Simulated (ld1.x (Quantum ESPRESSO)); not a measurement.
**Cd: generating and testing a PAW potential**

Task: generate the file, and judge it by its errors in other configurations, its logarithmic derivatives, its ghosts and its cutoff.

Program: ld1.x (Quantum ESPRESSO) 7.5. Reference atom: LDA (PW92), scalar-relativistic, spherical and spin-unpolarised. All values are calculated.

### Step 1. The design

The settings as typed:

```json
{"element": "cadmium (Cd, Z = 48)", "type": "PAW", "frozen core": "[Ar] 3d10", "valence charge": "20", "reference configuration": "4s2 4p6 4d10 5s1 5p0 (charge +1)", "partial waves": "4s (bound): rcut 1.50, rcutus 1.65 bohr; 5s (bound): rcut 1.50, rcutus 1.65 bohr; 4p (bound): rcut 1.40, rcutus 1.65 bohr; 5p (bound, empty): rcut 1.40, rcutus 1.65 bohr; 4d (bound): rcut 0.95, rcutus 1.10 bohr; 4d channel at -0.5 Ry: rcut 0.95, rcutus 1.10 bohr", "local potential": "all-electron potential smoothed inside 1.25 bohr (lloc = -1)", "core correction": "Bessel-smoothed model core inside 0.60 bohr", "augmentation charge": "PSQ, inside the norm-conserving radii"}
```

The nodes and maxima of the atom's own shells, from an earlier all-electron run, set the scale for the radii.

All-electron outer shells of the reference configuration (LDA (PW92), scalar-relativistic, ld1.x):

```tsv
shell	level (eV)	outermost node (bohr)	outermost maximum (bohr)
3p	-609.79	0.14	0.32
3d	-402.85	–	0.27
4s	-114.76	0.43	0.79
4p	-75.92	0.43	0.84
4d	-20.75	0.42	0.98
5s	-13.45	1.06	2.23
5p	-7.61	1.19	2.80
```

### Step 2. Generation

Cd.in

```
 &input
   title='Cd', zed=48., rel=1, dft='PW', iswitch=3,
   config='[Kr] 4d10 5s1 5p0',
   nld=3, rlderiv=1.80, eminld=-10.0, emaxld=5.0, deld=0.04
 /
 &inputp
   pseudotype=3, lpaw=.true., tm=.true., lloc=-1, rcloc=1.25,
   nlcc=.true., new_core_ps=.true., rcore=0.60,
   which_augfun='PSQ', rmatch_augfun_nc=.true.,
   file_pseudopw='Cd.UPF', file_wfcaegen='ae.wfc', file_wfcncgen='nc.wfc', file_beta='beta', file_chi='chi', file_wfcusgen='us.wfc'
 /
6
4S  1  0   2.00   0.00  1.50  1.65  0.0
5S  2  0   1.00   0.00  1.50  1.65  0.0
4P  2  1   6.00   0.00  1.40  1.65  0.0
5P  3  1   0.00   0.00  1.40  1.65  0.0
4D  3  2  10.00   0.00  0.95  1.10  0.0
4D  3  2   0.00  -0.50  0.95  1.10  0.0
 &test
   configts(1)='4s2 4p6 4d10 5s1 5p0'
 /
```

Launch:

```sh
ld1.x < Cd.in > Cd.out
```

What the program wrote to Cd.out (without the banner and most projector matrices):

```text
     Program LD1 v.7.5
     --------------------------- All-electron run ----------------------------

     Cd
     scalar relativistic calculation

     atomic number is 48.00
     dft =PW   lsd =0 sic =0 latt =0  beta=0.20 tr2=1.0E-14
     Exchange-correlation= PW
                           (   1   4   0   0   0   0   0)
     mesh =1239 r(mesh) =  99.86297 a.u. xmin = -7.00 dx = 0.01250
     1 Ry =  13.60569312 eV, c = 137.03599908

     n l     nl                  e(Ry)          e(Ha)          e(eV)
     1 0     1S 1( 2.00)     -1947.8869      -973.9434    -26502.3513
     2 0     2S 1( 2.00)      -289.8056      -144.9028     -3943.0056
     2 1     2P 1( 6.00)      -260.2739      -130.1370     -3541.2071
     3 0     3S 1( 2.00)       -54.5069       -27.2535      -741.6046
     3 1     3P 1( 6.00)       -44.8189       -22.4095      -609.7923
     4 0     4S 1( 2.00)        -8.4347        -4.2173      -114.7595
     4 1     4P 1( 6.00)        -5.5797        -2.7899       -75.9160
     3 2     3D 1(10.00)       -29.6088       -14.8044      -402.8479
     4 2     4D 1(10.00)        -1.5249        -0.7625       -20.7473
     5 0     5S 1( 1.00)        -0.9887        -0.4943       -13.4516
     5 1     5P 1( 0.00)        -0.5593        -0.2797        -7.6102

     final scf error:  9.3E-16 reached in  27 iterations

     Etot =  -11178.515017 Ry,   -5589.257509 Ha, -152091.444897 eV

     Ekin =   11629.132901 Ry,    5814.566450 Ha,  158222.413537 eV
     Encl =  -27007.718219 Ry,  -13503.859110 Ha, -367458.726046 eV
     Eh   =    4498.027528 Ry,    2249.013764 Ha,   61198.782202 eV
     Exc  =    -297.957227 Ry,    -148.978613 Ha,   -4053.914590 eV

     normalization and overlap integrals

     s(1S/1S) =  1.000000  <r> =   0.0304  <r2> =    0.0013  r(max) =   0.0198
     s(2S/2S) =  1.000000  <r> =   0.1318  <r2> =    0.0205  r(max) =   0.1112
     s(2P/2P) =  1.000000  <r> =   0.1149  <r2> =    0.0161  r(max) =   0.0888
     s(3S/3S) =  1.000000  <r> =   0.3590  <r2> =    0.1474  r(max) =   0.3259
     s(3P/3P) =  1.000000  <r> =   0.3576  <r2> =    0.1485  r(max) =   0.3178
     s(4S/4S) =  1.000000  <r> =   0.8787  <r2> =    0.8755  r(max) =   0.7916
     s(4P/4P) =  1.000000  <r> =   0.9598  <r2> =    1.0567  r(max) =   0.8427
     s(3D/3D) =  1.000000  <r> =   0.3350  <r2> =    0.1335  r(max) =   0.2668
     s(4D/4D) =  1.000000  <r> =   1.2747  <r2> =    1.9688  r(max) =   0.9790
     s(5S/5S) =  1.000000  <r> =   2.6207  <r2> =    7.8067  r(max) =   2.2340
     s(5P/5P) =  1.000000  <r> =   3.3690  <r2> =   13.0070  r(max) =   2.7977

     ------------------------ End of All-electron run ------------------------

     --------------------- Generating PAW atomic setup --------------------

      Generating local potential from pseudized AE potential:
      Matching radius rcloc =   1.2500

      Local pseudo, rcloc= 1.257 Estimated cut-off energy=    15.69 Ry

      Computing core charge for nlcc:

       r > 0.60 : true rho core
      Core charge pseudized with two Bessel functions
      Integrated core pseudo-charge :  15.76
      Wfc-us  4S rcutus= 1.655  Estimated cut-off energy=    20.89 Ry
      Wfc-us  5S rcutus= 1.655  Estimated cut-off energy=    42.69 Ry
      Wfc-us  4P rcutus= 1.655  Estimated cut-off energy=    31.62 Ry
      Wfc-us  5P rcutus= 1.655  Estimated cut-off energy=    59.19 Ry
      Wfc-us  4D rcutus= 1.109  Estimated cut-off energy=    91.43 Ry
      Wfc-us  4D rcutus= 1.109  Estimated cut-off energy=    93.75 Ry

     Required augmentation: PSQ   radius:    1.650000

     Q pseudized with Bessel functions
     Expected ecutrho=     450.0267 due to l1=  2   l2=  2

     Estimated PAW energy = -595.229003 Ryd

     The PAW screened D coefficients
     7.74517     9.37326     0.00000     0.00000     0.00000     0.00000
     9.37326     7.02712     0.00000     0.00000     0.00000     0.00000
     0.00000     0.00000    -0.57022     2.24578     0.00000     0.00000
     0.00000     0.00000     2.24578     1.32892     0.00000     0.00000
     0.00000     0.00000     0.00000     0.00000    -0.15970    -0.13009
     0.00000     0.00000     0.00000     0.00000    -0.13009    -0.10416

     The PAW descreened D coefficients (US)
     5.72795     0.49125     0.00000     0.00000     0.00000     0.00000
     0.49125    -1.18120     0.00000     0.00000     0.00000     0.00000
     0.00000     0.00000     4.40962    -0.59352     0.00000     0.00000
     0.00000     0.00000    -0.59352    -3.30388     0.00000     0.00000
     0.00000     0.00000     0.00000     0.00000    -0.12681    -0.09656
     0.00000     0.00000     0.00000     0.00000    -0.09656    -0.07123

     ------------------- End of pseudopotential generation -------------------

     [... the all-electron block is printed once more ...]


     Computing logarithmic derivative in   1.79511
     Computing logarithmic derivative in   1.79511
     Computing the partial wave expansion
     R is outside the sphere for l=    0 j= 0.00
     R is outside the sphere for l=    0 j= 0.00
     R is outside the sphere for l=    1 j= 0.00
     R is outside the sphere for l=    1 j= 0.00
     R is outside the sphere for l=    2 j= 0.00
     R is outside the sphere for l=    2 j= 0.00

     ---------------------- Testing the pseudopotential ----------------------

     Cd
     scalar relativistic calculation

     atomic number is 48.00   valence charge is 20.00
     dft = SLA  PW   NOGX NOGC   lsd =0 sic =0 latt =0  beta=0.20 tr2=1.0E-14
     mesh =1239 r(mesh) =  99.86297 xmin = -7.00 dx = 0.01250

     n l     nl             e AE (Ry)        e PS (Ry)    De AE-PS (Ry)
     1 0     4S   1( 2.00)       -8.43466       -8.43464       -0.00003
     2 1     4P   1( 6.00)       -5.57972       -5.57970       -0.00003
     3 2     4D   1(10.00)       -1.52490       -1.52489       -0.00001
     2 0     5S   1( 1.00)       -0.98867       -0.98867       -0.00000
     3 1     5P   1( 0.00)       -0.55934       -0.55933       -0.00001

     eps = 1.8E-15  iter =  6

     Etot =  -11178.515017 Ry,   -5589.257509 Ha, -152091.444897 eV
     Etotps =  -595.229090 Ry,    -297.614545 Ha,   -8098.504330 eV

     Ekin =     447.296740 Ry,     223.648370 Ha,    6085.782179 eV
     Encl =   -1023.104465 Ry,    -511.552233 Ha,  -13920.045386 eV
     Ehrt =     278.535933 Ry,     139.267967 Ha,    3789.674429 eV
     Ecxc =    -297.957297 Ry,    -148.978649 Ha,   -4053.915553 eV
     (Ecc =     -71.906220 Ry,     -35.953110 Ha,    -978.333967 eV)

     ---------------------- End of pseudopotential test ----------------------
```

It took 2 s on 1 thread of Neoverse-V2, shared host. This counts the later configuration tests of the new file too.

Partial waves on a coarse radial grid (AE all-electron, PS pseudo):

| r (bohr) | 5s AE | 5s PS |
| --- | --- | --- |
| 0.082 | 0.1383 | 0.2373 |
| 0.165 | -0.0415 | 0.4595 |
| 0.248 | -0.2050 | 0.6476 |
| 0.330 | -0.1581 | 0.7872 |
| 0.413 | -0.0003 | 0.8735 |
| 0.495 | 0.1607 | 0.9014 |
| 0.578 | 0.2746 | 0.8736 |
| 0.660 | 0.3240 | 0.7973 |
| 0.742 | 0.3168 | 0.6824 |
| 0.825 | 0.2655 | 0.5389 |
| 0.908 | 0.1851 | 0.3809 |
| 0.990 | 0.0897 | 0.2222 |
| 1.072 | -0.0119 | 0.0704 |
| 1.155 | -0.1143 | -0.0692 |
| 1.238 | -0.2116 | -0.1910 |
| 1.320 | -0.3001 | -0.2931 |
| 1.402 | -0.3794 | -0.3783 |
| 1.485 | -0.4498 | -0.4502 |
| 1.568 | -0.5102 | -0.5103 |
| 1.650 | -0.5603 | -0.5603 |
| 1.733 | -0.6020 | -0.6020 |
| 1.815 | -0.6348 | -0.6348 |
| 1.898 | -0.6604 | -0.6604 |
| 1.980 | -0.6788 | -0.6788 |
| 2.062 | -0.6911 | -0.6911 |
| 2.145 | -0.6981 | -0.6981 |

[end of part 1 of 2]
